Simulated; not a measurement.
# KSb: rigid scan of one bond length from a Python script

How does the energy of KSb change as one bond is stretched? Aim: a rigid scan of one bond length, for KSb, run from a script.

Program: the Python package of the program. Level of theory: PBE0/def2-SVP. These are calculated values, not measurements.

### Step 1. The structure

Bond lengths: K1–Sb2 3.310 Å.

No structure file is read: the coordinates are typed or built in the script.

### Step 2. The script

The input, run_scan.py:

```python
# -*- coding: utf-8 -*-
import dft as az
from ase import Atoms
from ase.data import atomic_masses, atomic_numbers
import matplotlib.pyplot as plt
import numpy as np

BASIS = "def2-SVP"
XC = "PBE0"

atoms = Atoms(["K", "Sb"], positions=[
    (0.0, 0.0, 0.0),
    (0.0, 0.0, 3.31),
])
system = az.Crystal.molecule_from_ase(atoms)

symbols = [site.symbol for site in system.cartesian_sites]
start = np.array([site.position_ang for site in system.cartesian_sites])
axis = (start[1] - start[0]) / np.linalg.norm(start[1] - start[0])
moving = [1]
lengths, energies = [2.913, 3.045, 3.178, 3.31, 3.442, 3.575, 3.707, 3.906], []
for length in lengths:
    xyz = start.copy()
    xyz[moving] += (length - np.linalg.norm(start[1] - start[0])) * axis
    point = az.Crystal.molecule()
    for symbol, place in zip(symbols, xyz):
        point = point.atom(symbol, place.tolist())
    setup = (
        point.calculation()
        .basis(gaussian=BASIS)
        .functional(XC)
        .spin("collinear", total=2)
        .accuracy("medium")
    )
    rep = setup.run(threads=1, backend="cpu").report
    energies.append(rep["free_energy_ev"])
    print(f"r = {length:6.3f} A  E = {energies[-1]:.5f} eV  <S^2> = {abs(rep['mean_field']['state']['spin_squared']):.3f}")

fit = np.polynomial.Polynomial.fit(lengths, np.array(energies) - min(energies), 4).convert()
roots = [r.real for r in fit.deriv().roots() if abs(r.imag) < 1e-9 and fit.deriv(2)(r.real) > 0]
r_e = min(roots, key=lambda r: abs(r - lengths[int(np.argmin(energies))]))
print(f"minimum of the fit at {r_e:.4f} A, force constant {fit.deriv(2)(r_e):.2f} eV/A^2")
m1, m2 = (atomic_masses[atomic_numbers[s]] for s in symbols)
mu = m1 * m2 / (m1 + m2)
print(f"harmonic wavenumber {521.4709 * np.sqrt(fit.deriv(2)(r_e) / mu):.0f} 1/cm, rotational constant {16.857629 / (mu * r_e ** 2):.4f} 1/cm")
plt.figure(figsize=(4.5, 3))
plt.plot(lengths, np.array(energies) - min(energies), "o-")
plt.xlabel("bond length (A)")
plt.ylabel("E - E(min) (eV)")
plt.tight_layout()
plt.savefig("scan.png", dpi=100)
```

### Step 3. What the engine is handed

The package turns the script's settings into the engine's input (first run):

```yaml
crystal:
  periodic: [false, false, false]
  atoms:
    - { symbol: K, position_ang: [0.0, 0.0, 0.0] }
    - { symbol: Sb, position_ang: [0.0, 0.0, 2.913] }
accuracy: medium
basis:
  gaussian:
    orbitals: def2-SVP
hamiltonian:
  xc: pbe0
magnetization:
  spin_polarized: true
  initial_magnetization: 2.0
```

### Step 4. The run

On the command line:

```console
> python run_scan.py
```

Log:

```text
r =  2.913 A  E = -22855.11288 eV  <S^2> = 2.016
r =  3.045 A  E = -22855.29554 eV  <S^2> = 2.018
r =  3.178 A  E = -22855.39023 eV  <S^2> = 2.022
r =  3.310 A  E = -22855.42307 eV  <S^2> = 2.027
r =  3.442 A  E = -22855.41423 eV  <S^2> = 2.036
r =  3.575 A  E = -22855.37669 eV  <S^2> = 2.048
r =  3.707 A  E = -22855.32058 eV  <S^2> = 2.067
r =  3.906 A  E = -22855.21550 eV  <S^2> = 2.110
minimum of the fit at 3.3386 A, force constant 2.21 eV/A^2
harmonic wavenumber 142 1/cm, rotational constant 0.0511 1/cm
```

It took 20 s on 1 thread of Intel Xeon 6975P-C (Granite Rapids), shared host; peak memory 0.27 GiB.

### Step 5. What changed from run to run

The engine's inputs for some of the other runs:

Run 2, against run 1:

```diff
@@ -5 +5 @@
-    - { symbol: Sb, position_ang: [0.0, 0.0, 2.913] }
+    - { symbol: Sb, position_ang: [0.0, 0.0, 3.045] }
```

Run 3, against run 1:

```diff
@@ -5 +5 @@
-    - { symbol: Sb, position_ang: [0.0, 0.0, 2.913] }
+    - { symbol: Sb, position_ang: [0.0, 0.0, 3.178] }
```

Run 4, against run 1:

```diff
@@ -5 +5 @@
-    - { symbol: Sb, position_ang: [0.0, 0.0, 2.913] }
+    - { symbol: Sb, position_ang: [0.0, 0.0, 3.31] }
```

Lines on the test bed's own set-up are left out of the output.

A comment line of the script is reworded here; the code is as run.

### Step 6. Run by run

The 8 runs, in the order started:

```tsv
run	distance (Å)	energy from run 4 (eV)	<S²>	SCF cycles	CPU time (s)
1	2.91	0.3102	2.02	27	2.6
2	3.04	0.1275	2.02	25	2.2
3	3.18	0.0328	2.02	25	2.3
4	3.31	0.0000	2.03	28	2.3
5	3.44	0.0088	2.04	29	2.4
6	3.58	0.0464	2.05	27	2.4
7	3.71	0.1025	2.07	27	2.4
8	3.91	0.2076	2.11	31	2.3
```

### Step 7. What came out

| quantity | value |
| --- | --- |
| bond length at the fit's minimum | 3.3386 Å |
| runs compared | 8 |
| range of energy | 0.310 eV |
| lowest point, distance (Å) | 3.31 |

What this shows: The lowest point is at 3.310 Å. At the shortest distance (2.91 Å) the energy is 0.31 eV higher, at the longest (3.91 Å) 0.21 eV. Notes:
- The basis set is modest, and single-reference methods fail as a bond breaks.
- def2 sets replace the cores of elements past krypton by effective core potentials.
- The species is open-shell (spin multiplicity 3).
- The spin state was assumed, and another may lie lower.
